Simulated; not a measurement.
**H4P2 (diphosphine) at r2SCAN0/aug-cc-pVDZ**

What is the electronic atomisation energy of H4P2 (diphosphine) at r2SCAN0/aug-cc-pVDZ? 

Program for the calculation: unnamed code.

**1. The molecule**

The species is H4P2 (6 atoms), typed as a singlet with charge 0. SMILES: `PP`. Geometry: relaxed at PBE0-D4/def2-TZVP.

Bond lengths: P1–P2 2.227 Å, P1–H3 1.422 Å, P1–H4 1.422 Å, P2–H5 1.422 Å, P2–H6 1.422 Å. Angles: P1–P2–H5 93.6°, P1–P2–H6 93.6°, P2–P1–H3 93.6°, P2–P1–H4 93.6°, H5–P2–H6 92.0°, H3–P1–H4 92.0°.

**2. The energy at r2SCAN0/aug-cc-pVDZ**

File input.yaml:

```yaml
crystal:
  periodic: [false, false, false]
  atoms:
    - {symbol: P, position_ang: [0.365100, -1.048800, -0.082300]}
    - {symbol: P, position_ang: [-0.365200, 1.049100, 0.078100]}
    - {symbol: H, position_ang: [-0.497000, -1.521600, 0.945000]}
    - {symbol: H, position_ang: [-0.572100, -1.392900, -1.094900]}
    - {symbol: H, position_ang: [0.502800, 1.524600, -0.942900]}
    - {symbol: H, position_ang: [0.566400, 1.389600, 1.097000]}
basis:
  gaussian:
    orbitals: aug-cc-pVDZ
hamiltonian:
  xc: {name: r2SCAN0}
accuracy: high
output: {orbitals: {seedname: orbitals}}
```

Run with:

```console
dft run input.yaml --threads 1 --pin off --max-ram 3480MiB --events-out events.jsonl --progress --plain --runs-dir runs
```

Log:

```text
Warning: RAYON_NUM_THREADS=1 ignored (pool sized by the plan → 1); use --threads N
Functional definition: r2SCAN0
  name "r2SCAN0"
  parameter a = 0.25
  parameter k0 = 0.174
  parameter k1 = 0.065
  parameter a1 = 4.9479
  exchange = (1 - a)*r2scan_x(k0 = k0, k1 = k1, a1 = a1) + a*exact_x
  correlation = r2scan_c
1824 factors; integrals over basis functions are off by at most 3.4e-9 eV
mean field evaluation 1: about -18640.1932 eV, gradient 1.2e1 eV
mean field evaluation 2: about -18640.5069 eV, gradient 7.3e0 eV
mean field evaluation 4: about -18640.6748 eV, gradient 2.3e-1 eV
mean field evaluation 8: about -18640.7367 eV, gradient 1.2e-3 eV
mean field evaluation 16: about -18640.7367 eV, gradient 1.0e-7 eV
mean field -18640.73668578 eV, -685.0344380572 hartree, gradient 7.0e-8 eV, S^2 0.000000; 0 other end points of the search recorded, 0 dependent functions left out
reference -18640.73668737 eV, -685.0344381158 hartree; 17, 17 occupied and 73, 73 virtual orbitals, 1824 factors
Total energy: -18640.73668737 eV, -685.0344381158 hartree
```

Wall time 12 s (1 thread of Arm Neoverse V1, shared host); peak memory 0.31 GiB.

**3. The H atom at the same level**

File input.yaml:

```yaml
crystal:
  periodic: [false, false, false]
  atoms:
    - {symbol: H, position_ang: [0.000000, 0.000000, 0.000000]}
basis:
  gaussian:
    orbitals: aug-cc-pVDZ
total_charge: 0
magnetization:
  spin_polarized: true
  initial_magnetization: 1
hamiltonian:
  xc: {name: r2SCAN0}
accuracy: high
```

Run the same way, it converges to -0.49942 Eh (log not shown).

**4. The P atom, same level**

File in.yaml:

```yaml
crystal:
  periodic: [false, false, false]
  atoms:
    - symbol: P
      position_ang: [0.000000, 0.000000, 0.000000]
basis:
  gaussian: {orbitals: aug-cc-pVDZ}
magnetization: {spin_polarized: true, initial_magnetization: 3}
hamiltonian: {xc: {name: r2SCAN0}}
accuracy: high
```

Run the same way, it converges to -341.23626 Eh (log not shown).

**5. Results**

At r2SCAN0/aug-cc-pVDZ:

| quantity | value |
| --- | --- |
| molecule: total energy | -685.03444 Eh |
| molecule: HOMO energy | -7.03 eV |
| molecule: LUMO energy | -0.19 eV |
| molecule: HOMO–LUMO gap | 6.84 eV |
| H atom: total energy | -0.49942 Eh |
| H atom: ⟨S²⟩ | 0.750 |
| P atom: total energy | -341.23626 Eh |
| P atom: ⟨S²⟩ | 3.750 |
| electronic atomisation energy | 15.354 eV |

Taking the molecule apart into free atoms costs 15.35 eV (1481 kJ/mol), before zero-point energy and without spin-orbit coupling.
